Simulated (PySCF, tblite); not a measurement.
# BrHPbSe: diradical character, part 2 of 3

tblite 0.8.0 and PySCF 2.14.0. Atoms count from 0. The steps go on from the part before.

## 8. Diradical character: CAM-B3LYP/def2-SVP, geometry of multiplicity 3

Job settings and geometry (Å):

```
{"job": {"kind": "bs", "xc": "CAM-B3LYP", "basis": "def2-SVP", "rks": true, "grid": 1}, "charge": 0, "high_spin_multiplicity": 3}
Pb     0.715132     1.789566    -0.562313
Br     1.689663    -0.833338    -0.625465
Se    -1.239986    -0.294416    -0.577875
H     -1.144442    -0.652266     0.848245
```

With the program's defaults for keys left out, this is: CAM-B3LYP/def2-SVP high-spin, broken-symmetry and restricted single points, gas phase.

Standard output:

```text
high-spin state, multiplicity 3
final grid: 25800 points
cycle   1  E = -5168.8109783353  dE = -2.205e-02  |g| = 1.132e-01  |ddm| = 4.271e-01
cycle   2  E = -5168.8125901844  dE = -1.612e-03  |g| = 7.570e-02  |ddm| = 1.178e-01
cycle   3  E = -5168.8136741504  dE = -1.084e-03  |g| = 1.035e-02  |ddm| = 5.315e-02
cycle   4  E = -5168.8137964614  dE = -1.223e-04  |g| = 4.466e-03  |ddm| = 2.289e-02
cycle   5  E = -5168.8138708580  dE = -7.440e-05  |g| = 2.510e-03  |ddm| = 2.091e-02
cycle   6  E = -5168.8138920325  dE = -2.117e-05  |g| = 1.083e-03  |ddm| = 1.286e-02
cycle   7  E = -5168.8138971773  dE = -5.145e-06  |g| = 3.745e-04  |ddm| = 7.654e-03
cycle   8  E = -5168.8138976501  dE = -4.728e-07  |g| = 1.551e-04  |ddm| = 1.941e-03
cycle   9  E = -5168.8138978282  dE = -1.781e-07  |g| = 8.365e-05  |ddm| = 1.163e-03
cycle  10  E = -5168.8138978968  dE = -6.865e-08  |g| = 3.894e-05  |ddm| = 8.769e-04
cycle  11  E = -5168.8138979112  dE = -1.439e-08  |g| = 1.442e-05  |ddm| = 4.623e-04
cycle  12  E = -5168.8138979129  dE = -1.677e-09  |g| = 5.879e-06  |ddm| = 1.592e-04
converged SCF energy = -5168.8138979129

broken-symmetry state, M_S = 0, start: spins of the second site flipped
final grid: 25800 points
cycle   1  E = -5168.8137510197  dE = -2.303e-03  |g| = 1.089e-02  |ddm| = 1.011e-01
cycle   2  E = -5168.8140649027  dE = -3.139e-04  |g| = 4.377e-03  |ddm| = 4.318e-02
cycle   3  E = -5168.8142724594  dE = -2.076e-04  |g| = 3.157e-03  |ddm| = 4.599e-02
cycle   4  E = -5168.8143635493  dE = -9.109e-05  |g| = 2.903e-03  |ddm| = 2.202e-02
cycle   5  E = -5168.8145764160  dE = -2.129e-04  |g| = 2.871e-03  |ddm| = 5.270e-02
cycle   6  E = -5168.8146196974  dE = -4.328e-05  |g| = 2.824e-03  |ddm| = 1.085e-02
cycle   7  E = -5168.8151537669  dE = -5.341e-04  |g| = 3.847e-03  |ddm| = 1.417e-01
cycle   8  E = -5168.8152206564  dE = -6.689e-05  |g| = 3.504e-03  |ddm| = 1.806e-02
cycle   9  E = -5168.8160881487  dE = -8.675e-04  |g| = 1.199e-02  |ddm| = 3.270e-01
cycle  10  E = -5168.8159009471  dE =  1.872e-04  |g| = 5.606e-03  |ddm| = 1.126e-01
[... 15 cycles left out ...]
cycle  26  E = -5168.8174224855  dE = -6.442e-04  |g| = 2.423e-03  |ddm| = 2.543e-01
cycle  27  E = -5168.8176906954  dE = -2.682e-04  |g| = 3.431e-03  |ddm| = 9.626e-02
cycle  28  E = -5168.8177099326  dE = -1.924e-05  |g| = 4.301e-03  |ddm| = 9.509e-03
cycle  29  E = -5168.8166590948  dE =  1.051e-03  |g| = 7.391e-03  |ddm| = 3.855e-01
cycle  30  E = -5168.8164458858  dE =  2.132e-04  |g| = 1.038e-02  |ddm| = 6.645e-02
cycle  31  E = -5168.8152090688  dE =  1.237e-03  |g| = 2.661e-02  |ddm| = 2.321e-01
cycle  32  E = -5168.8152446777  dE = -3.561e-05  |g| = 2.595e-02  |ddm| = 2.576e-03
cycle  33  E = -5168.8152510251  dE = -6.347e-06  |g| = 2.583e-02  |ddm| = 9.971e-04
cycle  34  E = -5168.8166162315  dE = -1.365e-03  |g| = 5.165e-03  |ddm| = 2.647e-01
cycle  35  E = -5168.8165990337  dE =  1.720e-05  |g| = 4.244e-03  |ddm| = 1.353e-02
SCF not converged, last energy = -5168.8165990337
restart with level shift 0.3
final grid: 25800 points
cycle   1  E = -5168.8133087918  dE = -1.860e-03  |g| = 1.750e-02  |ddm| = 6.835e-02
cycle   2  E = -5168.8137257766  dE = -4.170e-04  |g| = 8.582e-03  |ddm| = 3.325e-02
cycle   3  E = -5168.8138884396  dE = -1.627e-04  |g| = 4.198e-03  |ddm| = 2.369e-02
cycle   4  E = -5168.8139605215  dE = -7.208e-05  |g| = 3.270e-03  |ddm| = 1.443e-02
cycle   5  E = -5168.8140130498  dE = -5.253e-05  |g| = 2.893e-03  |ddm| = 1.168e-02
cycle   6  E = -5168.8140687239  dE = -5.567e-05  |g| = 2.768e-03  |ddm| = 1.305e-02
cycle   7  E = -5168.8141187952  dE = -5.007e-05  |g| = 2.726e-03  |ddm| = 1.202e-02
cycle   8  E = -5168.8141714142  dE = -5.262e-05  |g| = 2.707e-03  |ddm| = 1.276e-02
cycle   9  E = -5168.8142289690  dE = -5.755e-05  |g| = 2.699e-03  |ddm| = 1.403e-02
cycle  10  E = -5168.8142836844  dE = -5.472e-05  |g| = 2.690e-03  |ddm| = 1.337e-02
...
cycle  60  E = -5168.8168285558  dE = -2.648e-05  |g| = 1.785e-03  |ddm| = 1.183e-02
cycle  61  E = -5168.8168267143  dE =  1.841e-06  |g| = 1.988e-03  |ddm| = 4.346e-03
cycle  62  E = -5168.8168358727  dE = -9.158e-06  |g| = 1.935e-03  |ddm| = 3.954e-03
cycle  63  E = -5168.8168374404  dE = -1.568e-06  |g| = 2.261e-03  |ddm| = 1.471e-03
cycle  64  E = -5168.8168448843  dE = -7.444e-06  |g| = 2.168e-03  |ddm| = 3.118e-03
cycle  65  E = -5168.8168148557  dE =  3.003e-05  |g| = 3.955e-03  |ddm| = 1.046e-02
cycle  66  E = -5168.8168309246  dE = -1.607e-05  |g| = 2.651e-03  |ddm| = 5.437e-03
cycle  67  E = -5168.8168125114  dE =  1.841e-05  |g| = 3.675e-03  |ddm| = 6.391e-03
cycle  68  E = -5168.8168133019  dE = -7.905e-07  |g| = 3.273e-03  |ddm| = 1.128e-03
cycle  69  E = -5168.8168049128  dE =  8.389e-06  |g| = 3.520e-03  |ddm| = 3.105e-03
cycle  70  E = -5168.8167971171  dE =  7.796e-06  |g| = 3.630e-03  |ddm| = 3.050e-03
SCF not converged, last energy = -5168.8167971171

<S^2> high spin = 2.0066, broken symmetry = 0.6184
E(HS) - E(BS) = 636.30 cm-1
J_noodleman = -636.30 cm-1
J_unprojected = -318.15 cm-1
J_yamaguchi = -458.37 cm-1

restricted closed-shell singlet
final grid: 25800 points
cycle   1  E = -5168.0650175088  dE =  6.833e-01  |g| = 1.235e+00  |ddm| = 2.837e+00
cycle   2  E = -5167.8589166003  dE =  2.061e-01  |g| = 1.692e+00  |ddm| = 4.385e+00
cycle   3  E = -5168.7130298103  dE = -8.541e-01  |g| = 4.399e-01  |ddm| = 2.311e+00
cycle   4  E = -5168.8158057698  dE = -1.028e-01  |g| = 9.213e-02  |ddm| = 8.853e-01
cycle   5  E = -5168.8181377217  dE = -2.332e-03  |g| = 3.723e-02  |ddm| = 1.461e-01
cycle   6  E = -5168.8189272016  dE = -7.895e-04  |g| = 1.742e-02  |ddm| = 7.933e-02
cycle   7  E = -5168.8192467116  dE = -3.195e-04  |g| = 7.011e-03  |ddm| = 6.025e-02
cycle   8  E = -5168.8194480711  dE = -2.014e-04  |g| = 4.638e-03  |ddm| = 5.951e-02
cycle   9  E = -5168.8196280484  dE = -1.800e-04  |g| = 2.530e-03  |ddm| = 8.311e-02
cycle  10  E = -5168.8197014672  dE = -7.342e-05  |g| = 9.414e-04  |ddm| = 7.606e-02
cycle  11  E = -5168.8197084729  dE = -7.006e-06  |g| = 4.080e-04  |ddm| = 2.263e-02
cycle  12  E = -5168.8197092287  dE = -7.558e-07  |g| = 1.004e-04  |ddm| = 9.311e-03
cycle  13  E = -5168.8197092449  dE = -1.620e-08  |g| = 4.715e-05  |ddm| = 1.389e-03
cycle  14  E = -5168.8197092505  dE = -5.595e-09  |g| = 2.072e-05  |ddm| = 6.576e-04
converged SCF energy = -5168.8197092505
```

Run time: 58 s. Hardware: 1 thread of Intel Xeon Platinum 8259CL at 2.50GHz, shared host; peak memory 0.43 GiB.

Diagnosis: the SCF of the broken-symmetry state did not converge, so J is no result here.

## 9. Diradical character: PBE0/def2-SVP, geometry of multiplicity 3

Job settings and geometry (Å):

```
{"job": {"kind": "bs", "xc": "PBE0", "basis": "def2-SVP", "rks": true, "grid": 1}, "charge": 0, "high_spin_multiplicity": 3}
Pb     0.715132     1.789566    -0.562313
Br     1.689663    -0.833338    -0.625465
Se    -1.239986    -0.294416    -0.577875
H     -1.144442    -0.652266     0.848245
```

With the program's defaults for keys left out, this is: PBE0/def2-SVP high-spin, broken-symmetry and restricted single points, gas phase.

Standard output:

```text
high-spin state, multiplicity 3
final grid: 25800 points
cycle   1  E = -5168.0208533756  dE = -2.088e-02  |g| = 1.079e-01  |ddm| = 5.018e-01
cycle   2  E = -5168.0188585119  dE =  1.995e-03  |g| = 1.095e-01  |ddm| = 2.350e-01
cycle   3  E = -5168.0243078335  dE = -5.449e-03  |g| = 2.992e-02  |ddm| = 1.723e-01
cycle   4  E = -5168.0247960140  dE = -4.882e-04  |g| = 4.219e-03  |ddm| = 3.936e-02
cycle   5  E = -5168.0248217474  dE = -2.573e-05  |g| = 2.843e-03  |ddm| = 1.450e-02
cycle   6  E = -5168.0248313593  dE = -9.612e-06  |g| = 7.603e-04  |ddm| = 8.843e-03
cycle   7  E = -5168.0248323710  dE = -1.012e-06  |g| = 2.563e-04  |ddm| = 3.032e-03
cycle   8  E = -5168.0248324679  dE = -9.695e-08  |g| = 7.661e-05  |ddm| = 8.230e-04
cycle   9  E = -5168.0248324858  dE = -1.789e-08  |g| = 3.237e-05  |ddm| = 4.013e-04
cycle  10  E = -5168.0248324901  dE = -4.326e-09  |g| = 1.353e-05  |ddm| = 2.171e-04
converged SCF energy = -5168.0248324901

broken-symmetry state, M_S = 0, start: spins of the second site flipped
final grid: 25800 points
cycle   1  E = -5168.0253960837  dE = -2.800e-03  |g| = 8.948e-03  |ddm| = 1.669e-01
cycle   2  E = -5168.0266334990  dE = -1.237e-03  |g| = 8.791e-03  |ddm| = 1.691e-01
cycle   3  E = -5168.0273976676  dE = -7.642e-04  |g| = 8.656e-03  |ddm| = 9.263e-02
cycle   4  E = -5168.0284469517  dE = -1.049e-03  |g| = 1.333e-02  |ddm| = 1.328e-01
cycle   5  E = -5168.0275816766  dE =  8.653e-04  |g| = 1.368e-02  |ddm| = 9.981e-02
cycle   6  E = -5168.0306729749  dE = -3.091e-03  |g| = 2.061e-02  |ddm| = 4.162e-01
cycle   7  E = -5168.0307470622  dE = -7.409e-05  |g| = 1.502e-02  |ddm| = 2.383e-02
cycle   8  E = -5168.0307554152  dE = -8.353e-06  |g| = 1.500e-02  |ddm| = 1.259e-03
cycle   9  E = -5168.0307555992  dE = -1.840e-07  |g| = 1.501e-02  |ddm| = 3.126e-05
cycle  10  E = -5168.0315531166  dE = -7.975e-04  |g| = 1.529e-02  |ddm| = 1.411e-01
cycle  11  E = -5168.0322375884  dE = -6.845e-04  |g| = 1.763e-02  |ddm| = 1.978e-01
cycle  12  E = -5168.0322550039  dE = -1.742e-05  |g| = 2.294e-02  |ddm| = 1.048e-01
cycle  13  E = -5168.0327542148  dE = -4.992e-04  |g| = 5.356e-03  |ddm| = 5.254e-02
cycle  14  E = -5168.0328766941  dE = -1.225e-04  |g| = 4.406e-03  |ddm| = 7.129e-02
cycle  15  E = -5168.0329499222  dE = -7.323e-05  |g| = 5.210e-03  |ddm| = 7.708e-02
cycle  16  E = -5168.0330188088  dE = -6.889e-05  |g| = 9.840e-04  |ddm| = 7.582e-02
cycle  17  E = -5168.0330277784  dE = -8.970e-06  |g| = 2.444e-04  |ddm| = 3.228e-02
cycle  18  E = -5168.0330297773  dE = -1.999e-06  |g| = 4.797e-04  |ddm| = 1.586e-02
cycle  19  E = -5168.0330302986  dE = -5.213e-07  |g| = 5.121e-04  |ddm| = 8.426e-03
cycle  20  E = -5168.0330307519  dE = -4.533e-07  |g| = 8.090e-05  |ddm| = 4.757e-03
cycle  21  E = -5168.0330308043  dE = -5.238e-08  |g| = 1.834e-05  |ddm| = 2.435e-03
cycle  22  E = -5168.0330308164  dE = -1.207e-08  |g| = 1.022e-05  |ddm| = 1.095e-03
cycle  23  E = -5168.0330308225  dE = -6.171e-09  |g| = 4.121e-06  |ddm| = 1.048e-03
converged SCF energy = -5168.0330308225

<S^2> high spin = 2.0055, broken symmetry = 0.1588
E(HS) - E(BS) = 1799.33 cm-1
J_noodleman = -1799.33 cm-1
J_unprojected = -899.66 cm-1
J_yamaguchi = -974.32 cm-1

restricted closed-shell singlet
final grid: 25800 points
cycle   1  E = -5166.8318438693  dE =  1.132e+00  |g| = 1.486e+00  |ddm| = 3.185e+00
cycle   2  E = -5163.8722681344  dE =  2.960e+00  |g| = 2.792e+00  |ddm| = 6.667e+00
cycle   3  E = -5167.8091759039  dE = -3.937e+00  |g| = 6.706e-01  |ddm| = 5.236e+00
cycle   4  E = -5168.0031364428  dE = -1.940e-01  |g| = 2.516e-01  |ddm| = 1.167e+00
cycle   5  E = -5168.0298289386  dE = -2.669e-02  |g| = 9.165e-02  |ddm| = 4.904e-01
cycle   6  E = -5168.0325263443  dE = -2.697e-03  |g| = 2.690e-02  |ddm| = 1.532e-01
cycle   7  E = -5168.0327755492  dE = -2.492e-04  |g| = 1.351e-02  |ddm| = 7.660e-02
cycle   8  E = -5168.0328501488  dE = -7.460e-05  |g| = 6.244e-03  |ddm| = 4.122e-02
cycle   9  E = -5168.0328801720  dE = -3.002e-05  |g| = 4.790e-03  |ddm| = 2.641e-02
cycle  10  E = -5168.0329012924  dE = -2.112e-05  |g| = 2.451e-03  |ddm| = 2.082e-02
cycle  11  E = -5168.0329156949  dE = -1.440e-05  |g| = 6.222e-04  |ddm| = 3.885e-02
cycle  12  E = -5168.0329161122  dE = -4.173e-07  |g| = 1.672e-04  |ddm| = 4.600e-03
cycle  13  E = -5168.0329161477  dE = -3.543e-08  |g| = 1.760e-05  |ddm| = 1.539e-03
cycle  14  E = -5168.0329161489  dE = -1.244e-09  |g| = 7.379e-06  |ddm| = 3.725e-04
converged SCF energy = -5168.0329161489
```

Run time: 15 s. Hardware: 1 thread of Intel Xeon Platinum 8259CL at 2.50GHz, shared host; peak memory 0.43 GiB.

J and the spin gap of this run are not to be taken as properties: the broken-symmetry state has ⟨S²⟩ 0.16 where antiparallel sites give about 1.0, so the electrons meant to stay apart are largely paired.

Key values:

```
                   quantity          value
closed shell less high spin  -5.1 kcal/mol
```

## 10. Diradical character: CASSCF and SC-NEVPT2/def2-SVPD (2,2), geometry of multiplicity 3

Job settings and geometry (Å):

```
{"job": {"kind": "cas", "basis": "def2-SVPD", "active": "natural", "max": 8, "thr": 0.006, "orbitals": "high", "x2c": false}, "charge": 0, "high_spin_multiplicity": 3}
Pb     0.715132     1.789566    -0.562313
Br     1.689663    -0.833338    -0.625465
Se    -1.239986    -0.294416    -0.577875
H     -1.144442    -0.652266     0.848245
```

With the program's defaults for keys left out, this is: CASSCF and SC-NEVPT2/def2-SVPD spin states, gas phase.

Standard output:

```text
start orbitals: natural orbitals of the high-spin HF determinant (converged)
active space: 2 electrons in 2 orbitals, 45 closed; orbitals optimised for multiplicities 3
macro   0  E = -5164.1054810374  dE =  0.000e+00  |g| = 1.390e-02
macro   1  E = -5164.1055613501  dE = -8.031e-05  |g| = 7.007e-03
macro   2  E = -5164.1056001459  dE = -3.880e-05  |g| = 5.416e-03
macro   3  E = -5164.1056108385  dE = -1.069e-05  |g| = 3.698e-03
macro   4  E = -5164.1056159279  dE = -5.089e-06  |g| = 1.460e-03
macro   5  E = -5164.1056166166  dE = -6.886e-07  |g| = 7.604e-04
macro   6  E = -5164.1056168269  dE = -2.104e-07  |g| = 3.375e-04
macro   7  E = -5164.1056169391  dE = -1.121e-07  |g| = 2.525e-04
macro   8  E = -5164.1056170049  dE = -6.589e-08  |g| = 2.032e-04
CASSCF converged, mean energy = -5164.1056170049
2S+1 = 3  root 0  E(CAS) = -5164.10561700  E(NEVPT2) = -5164.68382267  occupations 1.000 1.000
2S+1 = 1  root 0  E(CAS) = -5164.10523840  E(NEVPT2) = -5164.68471535  occupations 1.126 0.874
2S+1 = 1  root 1  E(CAS) = -5164.02444043  E(NEVPT2) = -5164.71980384  occupations 2.000 0.000
2S+1 = 1  root 2  E(CAS) = -5163.84771648  E(NEVPT2) = -5164.54022204  occupations 2.000 0.000
D(spin-spin) = -0.0361 cm-1, E/D = 0.022
```

Run time: 12 s. Hardware: 1 thread of Intel Xeon Platinum 8259CL at 2.50GHz, shared host; peak memory 0.5 GiB.

J and the spin gap of this run are not to be taken as properties: root 1 of multiplicity 1 falls 22 kcal/mol below the states compared once NEVPT2 is added, so the orbitals were not made for the lowest state; the orbitals were optimised for multiplicity 3 alone, so the other state lies too high.

## 11. Diradical character: CASSCF and SC-NEVPT2/def2-SVP (2,2), geometry of multiplicity 3

Job settings and geometry (Å):

```
{"job": {"kind": "cas", "basis": "def2-SVP", "active": "natural", "max": 6, "conv": 0.001, "thr": 0.02}, "charge": 0, "high_spin_multiplicity": 3}
Pb     0.715132     1.789566    -0.562313
Br     1.689663    -0.833338    -0.625465
Se    -1.239986    -0.294416    -0.577875
H     -1.144442    -0.652266     0.848245
```

With the program's defaults for keys left out, this is: CASSCF and SC-NEVPT2/def2-SVP spin states, gas phase.

Standard output:

```text
start orbitals: natural orbitals of the high-spin HF determinant (converged)
active space: 2 electrons in 2 orbitals, 45 closed; orbitals optimised for multiplicities 3 1
macro   0  E = -5164.0972176916  dE =  0.000e+00  |g| = 1.794e-02
macro   1  E = -5164.0973356388  dE = -1.179e-04  |g| = 7.609e-03
macro   2  E = -5164.0973809128  dE = -4.527e-05  |g| = 5.635e-03
macro   3  E = -5164.0973999387  dE = -1.903e-05  |g| = 4.490e-03
macro   4  E = -5164.0974095471  dE = -9.608e-06  |g| = 2.434e-03
macro   5  E = -5164.0974117368  dE = -2.190e-06  |g| = 1.304e-03
macro   6  E = -5164.0974124992  dE = -7.624e-07  |g| = 6.673e-04
CASSCF converged, mean energy = -5164.0974124992
2S+1 = 3  root 0  E(CAS) = -5164.09750597  E(NEVPT2) = -5164.65456187  occupations 1.000 1.000
2S+1 = 1  root 0  E(CAS) = -5164.09731903  E(NEVPT2) = -5164.65550081  occupations 1.141 0.859
2S+1 = 1  root 1  E(CAS) = -5164.01462072  E(NEVPT2) = -5164.68173523  occupations 2.000 0.000
2S+1 = 1  root 2  E(CAS) = -5163.84232810  E(NEVPT2) = -5164.50796280  occupations 2.000 0.000
D(spin-spin) = -0.0356 cm-1, E/D = 0.021
```

Wall time 7.2 s (1 thread of Intel Xeon Platinum 8259CL at 2.50GHz, shared host); peak memory 0.46 GiB.

J and the spin gap of this run are not to be taken as properties: root 1 of multiplicity 1 falls 16 kcal/mol below the states compared once NEVPT2 is added, so the orbitals were not made for the lowest state.

## 12. Diradical character: CASSCF and SC-NEVPT2/def2-SVP (2,2), geometry of multiplicity 1

Job settings and geometry (Å):

```
{"job": {"kind": "cas", "basis": "def2-SVP", "active": "magnetic"}, "charge": 0, "high_spin_multiplicity": 3}
Pb     0.582305     1.381259    -0.897685
Br     1.999064    -0.801274    -0.519422
Se    -1.644257     0.340399     0.115747
H     -0.916745    -0.910838     0.383952
```

With the program's defaults for keys left out, this is: CASSCF and SC-NEVPT2/def2-SVP spin states, gas phase.

Standard output:

```text
start orbitals: natural orbitals of the high-spin HF determinant (converged)
active space: 2 electrons in 2 orbitals, 45 closed; orbitals optimised for multiplicities 3 1
macro   0  E = -5164.1024822344  dE =  0.000e+00  |g| = 1.764e-01
macro   1  E = -5164.1082314719  dE = -5.749e-03  |g| = 7.339e-02
macro   2  E = -5164.1090413102  dE = -8.098e-04  |g| = 3.367e-02
macro   3  E = -5164.1091428306  dE = -1.015e-04  |g| = 8.961e-03
macro   4  E = -5164.1091584043  dE = -1.557e-05  |g| = 2.624e-03
macro   5  E = -5164.1091592344  dE = -8.301e-07  |g| = 7.832e-04
macro   6  E = -5164.1091593741  dE = -1.398e-07  |g| = 3.104e-04
macro   7  E = -5164.1091594181  dE = -4.399e-08  |g| = 2.316e-04
CASSCF converged, mean energy = -5164.1091594181
2S+1 = 3  root 0  E(CAS) = -5164.06572328  E(NEVPT2) = -5164.62353991  occupations 1.000 1.000
2S+1 = 1  root 0  E(CAS) = -5164.15259556  E(NEVPT2) = -5164.73090019  occupations 1.967 0.033
2S+1 = 1  root 1  E(CAS) = -5164.02007773  E(NEVPT2) = -5164.60994421  occupations 1.630 0.370
2S+1 = 1  root 2  E(CAS) = -5163.65910865  E(NEVPT2) = -5164.29329662  occupations 1.999 0.001
D(spin-spin) = -0.0797 cm-1, E/D = 0.085
```

Wall time 8.7 s (1 thread of Intel Xeon Platinum 8259CL at 2.50GHz, shared host); peak memory 0.46 GiB.

Key values:

```
                   quantity           value
low less high spin (NEVPT2)  -67.4 kcal/mol
         diradical index y0            0.03
```

## 13. Diradical character: CASSCF and SC-NEVPT2/def2-SVP (2,2), geometry of multiplicity 1

Job settings and geometry (Å):

```
{"job": {"kind": "cas", "basis": "def2-SVP", "active": "natural", "max": 8, "thr": 0.006, "orbitals": "high"}, "charge": 0, "high_spin_multiplicity": 3}
Pb     0.582305     1.381259    -0.897685
Br     1.999064    -0.801274    -0.519422
Se    -1.644257     0.340399     0.115747
H     -0.916745    -0.910838     0.383952
```

Method: CASSCF and SC-NEVPT2/def2-SVP spin states, gas phase.

Standard output:

```text
start orbitals: natural orbitals of the high-spin HF determinant (converged)
active space: 2 electrons in 2 orbitals, 45 closed; orbitals optimised for multiplicities 3
macro   0  E = -5164.0734433128  dE =  0.000e+00  |g| = 8.930e-03
macro   1  E = -5164.0734635113  dE = -2.020e-05  |g| = 3.368e-03
macro   2  E = -5164.0734668150  dE = -3.304e-06  |g| = 1.639e-03
macro   3  E = -5164.0734669392  dE = -1.242e-07  |g| = 5.643e-04
macro   4  E = -5164.0734669596  dE = -2.033e-08  |g| = 1.249e-04
CASSCF converged, mean energy = -5164.0734669596
2S+1 = 3  root 0  E(CAS) = -5164.07346696  E(NEVPT2) = -5164.62358760  occupations 1.000 1.000
2S+1 = 1  root 0  E(CAS) = -5164.13185948  E(NEVPT2) = -5164.72078828  occupations 1.909 0.091
2S+1 = 1  root 1  E(CAS) = -5164.01246566  E(NEVPT2) = -5164.62819316  occupations 1.786 0.214
2S+1 = 1  root 2  E(CAS) = -5163.69252705  E(NEVPT2) = -5164.33430918  occupations 1.999 0.001
D(spin-spin) = -0.0759 cm-1, E/D = 0.079
```

Run time: 3 s. Hardware: 1 thread of Intel Xeon Platinum 8259CL at 2.50GHz, shared host; peak memory 0.46 GiB.

J and the spin gap of this run are not to be taken as properties: the orbitals were optimised for multiplicity 3 alone, so the other state lies too high.

[end of part 2 of 3]
